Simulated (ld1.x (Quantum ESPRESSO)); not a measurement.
**Lanthanum: generating and testing a PAW potential**

Task: generate the file, and judge it by its errors in other configurations, its logarithmic derivatives, its ghosts and its cutoff.

Program: ld1.x (Quantum ESPRESSO) 7.5. Reference atom: PBE, scalar-relativistic, spherical and spin-unpolarised. All values are calculated.

### 1 The design

The settings as typed:

```
element                 : lanthanum (La, Z = 57)
type                    : PAW
frozen core             : [Kr] 4d10
valence charge          : 11
reference configuration : 4f0 5s2 5p6 5d1.5 6s1.5 6p0
partial waves           : 5s (bound): rcut 2.25, rcutus 2.45 bohr; 6s (bound): rcut 2.25, rcutus 2.45 bohr; 5p (bound): rcut 2.35, rcutus 2.60 bohr; 6p (bound, empty): rcut 2.35, rcutus 2.60 bohr; 5d (bound): rcut 2.30, rcutus 2.95 bohr; 5d channel at 1.6 Ry: rcut 2.30, rcutus 2.95 bohr; 4f (bound, empty): rcut 1.05, rcutus 1.45 bohr; 4f channel at 1.7 Ry: rcut 1.05, rcutus 1.45 bohr
local potential         : all-electron potential smoothed inside 1.30 bohr (lloc = -1)
core correction         : Bessel-smoothed model core, default radius (core density twice the valence density)
augmentation charge     : PSQ, inside the norm-conserving radii
```

### 2 The generation run

La.in reads:

```
 &input
   title='La', zed=57., rel=1, dft='PBE', iswitch=3,
   config='[Xe] 4f0 5d1.5 6s1.5 6p0',
   nld=4, rlderiv=3.20, eminld=-5.0, emaxld=5.0, deld=0.02
 /
 &inputp
   pseudotype=3, lpaw=.true., tm=.true., lloc=-1, rcloc=1.30,
   nlcc=.true., new_core_ps=.true.,
   which_augfun='PSQ', rmatch_augfun_nc=.true.,
   file_pseudopw='La.UPF', file_wfcaegen='ae.wfc', file_wfcncgen='nc.wfc', file_beta='beta', file_chi='chi', file_wfcusgen='us.wfc'
 /
8
5S  1  0   2.00   0.00  2.25  2.45  0.0
6S  2  0   1.50   0.00  2.25  2.45  0.0
5P  2  1   6.00   0.00  2.35  2.60  0.0
6P  3  1   0.00   0.00  2.35  2.60  0.0
5D  3  2   1.50   0.00  2.30  2.95  0.0
5D  3  2   0.00   1.60  2.30  2.95  0.0
4F  4  3   0.00   0.00  1.05  1.45  0.0
4F  4  3   0.00   1.70  1.05  1.45  0.0
 &test
   configts(1)='4f0 5s2 5p6 5d1.5 6s1.5 6p0'
 /
```

The run is started by

```
ld1.x < La.in > La.out
```

What the program wrote to La.out (without the banner and most projector matrices):

```text
     Program LD1 v.7.5
     --------------------------- All-electron run ----------------------------

     La
     scalar relativistic calculation

     atomic number is 57.00
     dft =PBE   lsd =0 sic =0 latt =0  beta=0.20 tr2=1.0E-14
     Exchange-correlation= PBE
                           (   1   4   3   4   0   0   0)
     mesh =1253 r(mesh) = 100.17801 a.u. xmin = -7.00 dx = 0.01250
     1 Ry =  13.60569312 eV, c = 137.03599908

     n l     nl                  e(Ry)          e(Ha)          e(eV)
     1 0     1S 1( 2.00)     -2848.1995     -1424.0998    -38751.7287
     2 0     2S 1( 2.00)      -453.3474      -226.6737     -6168.1055
     2 1     2P 1( 6.00)      -406.2941      -203.1470     -5527.9124
     3 0     3S 1( 2.00)       -96.9145       -48.4572     -1318.5887
     3 1     3P 1( 6.00)       -81.8913       -40.9457     -1114.1885
     4 0     4S 1( 2.00)       -19.5196        -9.7598      -265.5775
     4 1     4P 1( 6.00)       -14.6348        -7.3174      -199.1171
     3 2     3D 1(10.00)       -60.3140       -30.1570      -820.6134
     5 0     5S 1( 2.00)        -2.7993        -1.3996       -38.0860
     5 1     5P 1( 6.00)        -1.5897        -0.7949       -21.6296
     4 2     4D 1(10.00)        -7.5678        -3.7839      -102.9652
     4 3     4F 1( 0.00)        -0.2571        -0.1286        -3.4984
     5 2     5D 1( 1.50)        -0.1905        -0.0952        -2.5913
     6 0     6S 1( 1.50)        -0.2493        -0.1246        -3.3918
     6 1     6P 1( 0.00)        -0.0877        -0.0438        -1.1929

     final scf error:  6.1E-15 reached in  26 iterations

     Etot =  -16986.552270 Ry,   -8493.276135 Ha, -231113.817399 eV

     Ekin =   17968.582523 Ry,    8984.291262 Ha,  244475.019664 eV
     Encl =  -41112.213837 Ry,  -20556.106919 Ha, -559360.165077 eV
     Eh   =    6563.342078 Ry,    3281.671039 Ha,   89298.818178 eV
     Exc  =    -406.263034 Ry,    -203.131517 Ha,   -5527.490165 eV

     normalization and overlap integrals

     s(1S/1S) =  1.000000  <r> =   0.0251  <r2> =    0.0009  r(max) =   0.0161
     s(2S/2S) =  1.000000  <r> =   0.1074  <r2> =    0.0136  r(max) =   0.0914
     s(2P/2P) =  1.000000  <r> =   0.0942  <r2> =    0.0108  r(max) =   0.0729
     s(3S/3S) =  1.000000  <r> =   0.2852  <r2> =    0.0929  r(max) =   0.2610
     s(3P/3P) =  1.000000  <r> =   0.2832  <r2> =    0.0930  r(max) =   0.2546
     s(4S/4S) =  1.000000  <r> =   0.6542  <r2> =    0.4827  r(max) =   0.6108
     s(4P/4P) =  1.000000  <r> =   0.6931  <r2> =    0.5459  r(max) =   0.6341
     s(3D/3D) =  1.000000  <r> =   0.2600  <r2> =    0.0797  r(max) =   0.2111
     s(5S/5S) =  1.000000  <r> =   1.5599  <r2> =    2.7333  r(max) =   1.4112
     s(5P/5P) =  1.000000  <r> =   1.8111  <r2> =    3.7190  r(max) =   1.5792
     s(4D/4D) =  1.000000  <r> =   0.7675  <r2> =    0.6831  r(max) =   0.6750
     s(4F/4F) =  1.000000  <r> =   1.1931  <r2> =    1.9348  r(max) =   0.7460
     s(5D/5D) =  1.000000  <r> =   3.1067  <r2> =   11.7583  r(max) =   2.2411
     s(6S/6S) =  1.000000  <r> =   4.5228  <r2> =   23.2036  r(max) =   3.8843
     s(6P/6P) =  1.000000  <r> =   6.2350  <r2> =   44.6618  r(max) =   5.1138

     ------------------------ End of All-electron run ------------------------

     --------------------- Generating PAW atomic setup --------------------

      Generating local potential from pseudized AE potential:
      Matching radius rcloc =   1.3000

      Local pseudo, rcloc= 1.293 Estimated cut-off energy=    14.67 Ry

      Computing core charge for nlcc:

       r > 1.14 : true rho core
      Core charge pseudized with two Bessel functions
      Integrated core pseudo-charge :  21.02
      Wfc-us  5S rcutus= 2.477  Estimated cut-off energy=     9.01 Ry
      Wfc-us  6S rcutus= 2.477  Estimated cut-off energy=    18.06 Ry
      Wfc-us  5P rcutus= 2.604  Estimated cut-off energy=    12.43 Ry
      Wfc-us  6P rcutus= 2.604  Estimated cut-off energy=    22.14 Ry
      Wfc-us  5D rcutus= 2.950  Estimated cut-off energy=    13.08 Ry
      Wfc-us  5D rcutus= 2.950  Estimated cut-off energy=    23.59 Ry
      Wfc-us  4F rcutus= 1.465  Estimated cut-off energy=    73.21 Ry
      Wfc-us  4F rcutus= 1.465  Estimated cut-off energy=   112.24 Ry

     Required augmentation: PSQ   radius:    2.950000

     Q pseudized with Bessel functions
     Expected ecutrho=     517.9851 due to l1=  3   l2=  3

     Estimated PAW energy = -457.848920 Ryd

     The PAW screened D coefficients
    13.98092     6.82275     0.00000     0.00000     0.00000     0.00000
     0.00000     0.00000
     6.82275     3.29197     0.00000     0.00000     0.00000     0.00000
     0.00000     0.00000
     0.00000     0.00000     2.62181     1.22143     0.00000     0.00000
     0.00000     0.00000
     0.00000     0.00000     1.22143     0.49458     0.00000     0.00000
     0.00000     0.00000
     0.00000     0.00000     0.00000     0.00000     0.27139     0.60997
     0.00000     0.00000
     0.00000     0.00000     0.00000     0.00000     0.60997     0.81726
     0.00000     0.00000
     0.00000     0.00000     0.00000     0.00000     0.00000     0.00000
    -1.47357    -0.85505
     0.00000     0.00000     0.00000     0.00000     0.00000     0.00000
    -0.85505    -0.77524

     The PAW descreened D coefficients (US)
     2.75941     0.61154     0.00000     0.00000     0.00000     0.00000
     0.00000     0.00000
     0.61154     0.23396     0.00000     0.00000     0.00000     0.00000
     0.00000     0.00000
     0.00000     0.00000     1.53237     0.34748     0.00000     0.00000
     0.00000     0.00000
     0.00000     0.00000     0.34748    -0.30060     0.00000     0.00000
     0.00000     0.00000
     0.00000     0.00000     0.00000     0.00000     1.18239     0.63063
     0.00000     0.00000
     0.00000     0.00000     0.00000     0.00000     0.63063    -0.08919
     0.00000     0.00000
     0.00000     0.00000     0.00000     0.00000     0.00000     0.00000
     7.05336     4.54353
     0.00000     0.00000     0.00000     0.00000     0.00000     0.00000
     4.54353     3.17919

     ------------------- End of pseudopotential generation -------------------

     [... the all-electron block is printed once more ...]


     Computing logarithmic derivative in   3.20022
     Computing logarithmic derivative in   3.20022
     Computing the partial wave expansion
     R is outside the sphere for l=    0 j= 0.00
     R is outside the sphere for l=    0 j= 0.00
     R is outside the sphere for l=    1 j= 0.00
     R is outside the sphere for l=    1 j= 0.00
     R is outside the sphere for l=    2 j= 0.00
     R is outside the sphere for l=    2 j= 0.00
     R is outside the sphere for l=    3 j= 0.00
     R is outside the sphere for l=    3 j= 0.00

     ---------------------- Testing the pseudopotential ----------------------

     La
     scalar relativistic calculation

     atomic number is 57.00   valence charge is 11.00
     dft = SLA  PW   PBX  PBC   lsd =0 sic =0 latt =0  beta=0.20 tr2=1.0E-14
     mesh =1253 r(mesh) = 100.17801 xmin = -7.00 dx = 0.01250

     n l     nl             e AE (Ry)        e PS (Ry)    De AE-PS (Ry)
     4 3     4F   1( 0.00)       -0.25713       -0.25710       -0.00003
     1 0     5S   1( 2.00)       -2.79927       -2.79926       -0.00001
     2 1     5P   1( 6.00)       -1.58975       -1.58974       -0.00000
     3 2     5D   1( 1.50)       -0.19045       -0.19045       -0.00000
     2 0     6S   1( 1.50)       -0.24929       -0.24929       -0.00000
     3 1     6P   1( 0.00)       -0.08767       -0.08767       -0.00000

     eps = 1.1E-16  iter =  8

     Etot =  -16986.552270 Ry,   -8493.276135 Ha, -231113.817399 eV
     Etotps =  -457.848918 Ry,    -228.924459 Ha,   -6229.351873 eV

     Ekin =     107.338362 Ry,      53.669181 Ha,    1460.412813 eV
     Encl =    -208.745462 Ry,    -104.372731 Ha,   -2840.126703 eV
     Ehrt =      49.821304 Ry,      24.910652 Ha,     677.853378 eV
     Ecxc =    -406.263122 Ry,    -203.131561 Ha,   -5527.491362 eV
     (Ecc =     -57.181725 Ry,     -28.590862 Ha,    -777.997000 eV)

     ---------------------- End of pseudopotential test ----------------------
```

Wall time 2.4 s (1 thread of Neoverse-N1, shared host). (Generation and the later configuration tests together.)

Partial waves on a coarse radial grid (AE all-electron, PS pseudo):

```csv
r (bohr),4f AE,4f PS,5d AE,5d PS
0.148,0.1028,0.0018,0.1684,0.0009
0.295,0.4267,0.0257,0.0183,0.0067
0.443,0.7153,0.1095,-0.2020,0.0218
0.590,0.8713,0.2679,-0.2666,0.0490
0.738,0.9154,0.4717,-0.1982,0.0899
0.885,0.8916,0.6514,-0.0660,0.1434
1.033,0.8344,0.7495,0.0826,0.2078
1.180,0.7649,0.7512,0.2201,0.2784
1.328,0.6929,0.6932,0.3376,0.3515
1.475,0.6236,0.6236,0.4303,0.4211
1.623,0.5580,0.5580,0.5003,0.4834
1.770,0.4980,0.4980,0.5490,0.5342
1.918,0.4432,0.4432,0.5806,0.5718
2.065,0.3943,0.3943,0.5978,0.5951
2.213,0.3505,0.3505,0.6042,0.6055
2.360,0.3120,0.3120,0.6021,0.6048
2.508,0.2777,0.2777,0.5937,0.5960
2.655,0.2478,0.2478,0.5809,0.5819
2.802,0.2215,0.2215,0.5650,0.5652
2.950,0.1981,0.1981,0.5468,0.5468
3.098,0.1776,0.1776,0.5274,0.5274
3.245,0.1597,0.1597,0.5073,0.5073
3.393,0.1438,0.1438,0.4868,0.4868
3.540,0.1298,0.1298,0.4664,0.4664
3.688,0.1173,0.1173,0.4460,0.4460
3.835,0.1062,0.1062,0.4260,0.4260
```

### 3 Transferability test

La.test.in reads:

```
 &input
   title='La', zed=57., rel=1, dft='PBE', iswitch=2,
   config='[Xe] 4f0 5d1.5 6s1.5 6p0'
 /
 &test
   file_pseudo='La.UPF', nconf=8,
   configts(1)='4f0 5s2 5p6 5d1.5 6s1.5 6p0',
   configts(2)='4f0 5s2 5p6 5d1 6s2 6p0',
   configts(3)='4f0 5s2 5p6 5d1 6s1 6p0',
   configts(4)='4f0 5s2 5p6 5d1 6s0 6p0',
   configts(5)='4f0 5s2 5p6 5d2 6s0 6p0',
   configts(6)='4f0 5s1 5p6 5d1 6s2 6p0',
   configts(7)='4f1 5s2 5p6 5d1 6s0 6p0',
   configts(8)='4f0 5s2 5p6 5d0 6s0 6p0'
 /
```

The run is started by

```
ld1.x < La.test.in > La.test.out
```

La.test.out, the pseudopotential blocks:

```text
     ---------------------- Testing the pseudopotential ----------------------

     La
     scalar relativistic calculation

     atomic number is 57.00   valence charge is 11.00
     dft =SLA  PW   PBX  PBC   lsd =0 sic =0 latt =0  beta=0.20 tr2=1.0E-14
     mesh =1253 r(mesh) = 100.17801 xmin = -7.00 dx = 0.01250

     n l     nl             e AE (Ry)        e PS (Ry)    De AE-PS (Ry)
     4 3     4F   1( 0.00)       -0.25713       -0.25710       -0.00003
     1 0     5S   1( 2.00)       -2.79927       -2.79926       -0.00001
     2 1     5P   1( 6.00)       -1.58975       -1.58974       -0.00000
     3 2     5D   1( 1.50)       -0.19045       -0.19045       -0.00000
     2 0     6S   1( 1.50)       -0.24929       -0.24929       -0.00000
     3 1     6P   1( 0.00)       -0.08767       -0.08767       -0.00000

     eps = 1.1E-16  iter =  8

     Etot =  -16986.552270 Ry,   -8493.276135 Ha, -231113.817399 eV
     Etotps =  -457.848918 Ry,    -228.924459 Ha,   -6229.351873 eV

     Ekin =     107.338362 Ry,      53.669181 Ha,    1460.412813 eV
     Encl =    -208.745462 Ry,    -104.372731 Ha,   -2840.126703 eV
     Ehrt =      49.821304 Ry,      24.910652 Ha,     677.853378 eV
     Ecxc =    -406.263122 Ry,    -203.131561 Ha,   -5527.491362 eV
     (Ecc =     -57.181725 Ry,     -28.590862 Ha,    -777.997000 eV)

     ---------------------- End of pseudopotential test ----------------------

     ---------------------- Testing the pseudopotential ----------------------

     La
     [...]
     n l     nl             e AE (Ry)        e PS (Ry)    De AE-PS (Ry)
     4 3     4F   1( 0.00)       -0.31936       -0.31298       -0.00639  !
     1 0     5S   1( 2.00)       -2.86085       -2.85885       -0.00200
     2 1     5P   1( 6.00)       -1.64638       -1.64509       -0.00129
     3 2     5D   1( 1.00)       -0.22713       -0.22688       -0.00025
     2 0     6S   1( 2.00)       -0.27043       -0.27040       -0.00002
     3 1     6P   1( 0.00)       -0.09935       -0.09938        0.00003

     eps = 5.2E-15  iter = 12

     Etot =  -16986.577802 Ry,   -8493.288901 Ha, -231114.164785 eV
     Etotps =  -457.874589 Ry,    -228.937295 Ha,   -6229.701152 eV
     dEtot_ae =      -0.025532 Ry
     dEtot_ps =      -0.025672 Ry,   Delta E=       0.000139 Ry

     [...]
     ---------------------- End of pseudopotential test ----------------------

     ---------------------- Testing the pseudopotential ----------------------

     La
     [...]
     n l     nl             e AE (Ry)        e PS (Ry)    De AE-PS (Ry)
     4 3     4F   1( 0.00)       -0.74720       -0.73917       -0.00803  !
     1 0     5S   1( 2.00)       -3.28849       -3.28573       -0.00277
     2 1     5P   1( 6.00)       -2.07272       -2.07082       -0.00190
     3 2     5D   1( 1.00)       -0.62537       -0.62485       -0.00053
     2 0     6S   1( 1.00)       -0.61322       -0.61310       -0.00012
     3 1     6P   1( 0.00)       -0.39689       -0.39745        0.00056

     eps = 1.4E-16  iter = 12

     Etot =  -16986.139335 Ry,   -8493.069668 Ha, -231108.199143 eV
     Etotps =  -457.436113 Ry,    -228.718057 Ha,   -6223.735377 eV
     dEtot_ae =       0.412934 Ry
     dEtot_ps =       0.412805 Ry,   Delta E=       0.000129 Ry

     [...]
     ---------------------- End of pseudopotential test ----------------------
```

5 tests gave no usable energy difference (4f0 5s2 5p6 5d1 6s0 6p0; 4f0 5s2 5p6 5d2 6s0 6p0; 4f0 5s1 5p6 5d1 6s2 6p0; 4f1 5s2 5p6 5d1 6s0 6p0; others); the test run stopped with "negative rho".

Energies count from the reference configuration 4f0 5s2 5p6 5d1.5 6s1.5 6p0; the error is all-electron less pseudo.

| valence configuration | charge | ΔE all-electron (eV) | error AE − PS (meV) |
| --- | --- | --- | --- |
| 4f0 5s2 5p6 5d1 6s2 6p0 | 0 | -0.347 | +1.9 |
| 4f0 5s2 5p6 5d1 6s1 6p0 | +1 | 5.618 | +1.8 |

### 4 Logarithmic derivatives

Taken from the files of the generation run. The phase is arctan(r·u′/u) with u = r·R, unwrapped, with energies in Ry. A pole is an energy at which the radial function vanishes at the test radius. The pseudo phase is shifted by a multiple of π to meet the all-electron one at the reference energy. Levels narrower than the energy grid can be missing from the poles. Left out: p, d, where the overlap operator is not positive , so their phases aren't trusted. The last column is the largest difference on the grid between −1 and +1 Ry.

| channel | radius (bohr) | reference (Ry) | poles AE | poles PS | window around the reference with phases within 0.05 rad (Ry) | largest difference near zero (rad) |
| --- | --- | --- | --- | --- | --- | --- |
| s | 3.20 | -0.25 | -2.74, 2.33 | -2.74, 2.37 | below 4.5 | 0.002 |
| f | 3.20 | -0.26 | -0.21, 2.91 | -0.21, 2.91 | the whole range | 0.000 |

Phases (rad) along the scan:

```csv
E (Ry),s AE,s PS,f AE,f PS
-5.00,1.414,1.414,1.437,1.437
-4.48,1.401,1.401,1.430,1.430
-3.96,1.383,1.383,1.422,1.422
-3.44,1.349,1.349,1.412,1.412
-2.92,1.019,1.019,1.401,1.401
-2.40,-1.740,-1.740,1.385,1.385
-1.88,-1.805,-1.805,1.365,1.365
-1.36,-1.871,-1.871,1.337,1.337
-0.84,-1.987,-1.987,1.285,1.285
-0.32,-2.285,-2.285,0.671,0.671
0.20,-3.399,-3.399,-1.901,-1.901
0.72,-4.302,-4.300,-2.148,-2.148
1.24,-4.542,-4.540,-3.116,-3.115
1.76,-4.645,-4.643,-4.299,-4.299
2.28,-4.707,-4.704,-4.579,-4.578
2.80,-4.755,-4.750,-4.694,-4.694
3.32,-4.800,-4.792,-4.772,-4.772
3.84,-4.853,-4.837,-4.853,-4.853
4.36,-4.933,-4.899,-4.984,-4.984
4.88,-5.102,-5.001,-5.411,-5.403
```

### 5 Plane-wave convergence, by spherical Bessel functions

A separate test, outside the generator: the pseudo-atom's Hamiltonian at the reference potential is diagonalised in spherical Bessel functions j_l(qr) that vanish at 20 bohr, with q² up to the cutoff.

No cutoffs are read. The overlap operator is not positive in p, d (lowest eigenvalue -0.158), so the test is not defined there. Ghost test: ghost state, bound below the all-electron valence or empty levels of the same l: s at -112.8 eV (p, d not tested).

### 6 Outcome

| quantity | value |
| --- | --- |
| cutoffs | not determined |
| bound ghosts | s at -112.76 eV |
| largest test error (AE − PS) | +1.9 meV, for 4f0 5s2 5p6 5d1 6s2 6p0 (5 tests unsolved) |
| largest phase difference near zero energy, channels read | 0.002 rad |
| lowest eigenvalue of the overlap (Bessel basis) | -0.158 (d) |
| density cutoff estimated by the generator | 518 Ry |

What this shows: It has a bound ghost (s), a state that the atom doesn't have, and that rules the file out. The overlap operator is not positive definite in p, d, so a plane-wave run would break down once the basis is large enough. By total energies transferability is very good where solved: the largest error is 1.9 meV on 0.3 eV, for 4f0 5s2 5p6 5d1 6s2 6p0. Atomic tests can pass in spite of a ghost, since they solve only for the levels asked. The test run broke off, so later configurations gave nothing; the verdict rests on few tests. No cutoffs are read. Near zero energy the phases of the channels with partial waves that could be evaluated agree within 0.002 rad. All of this concerns the isolated atom, not yet a solid.
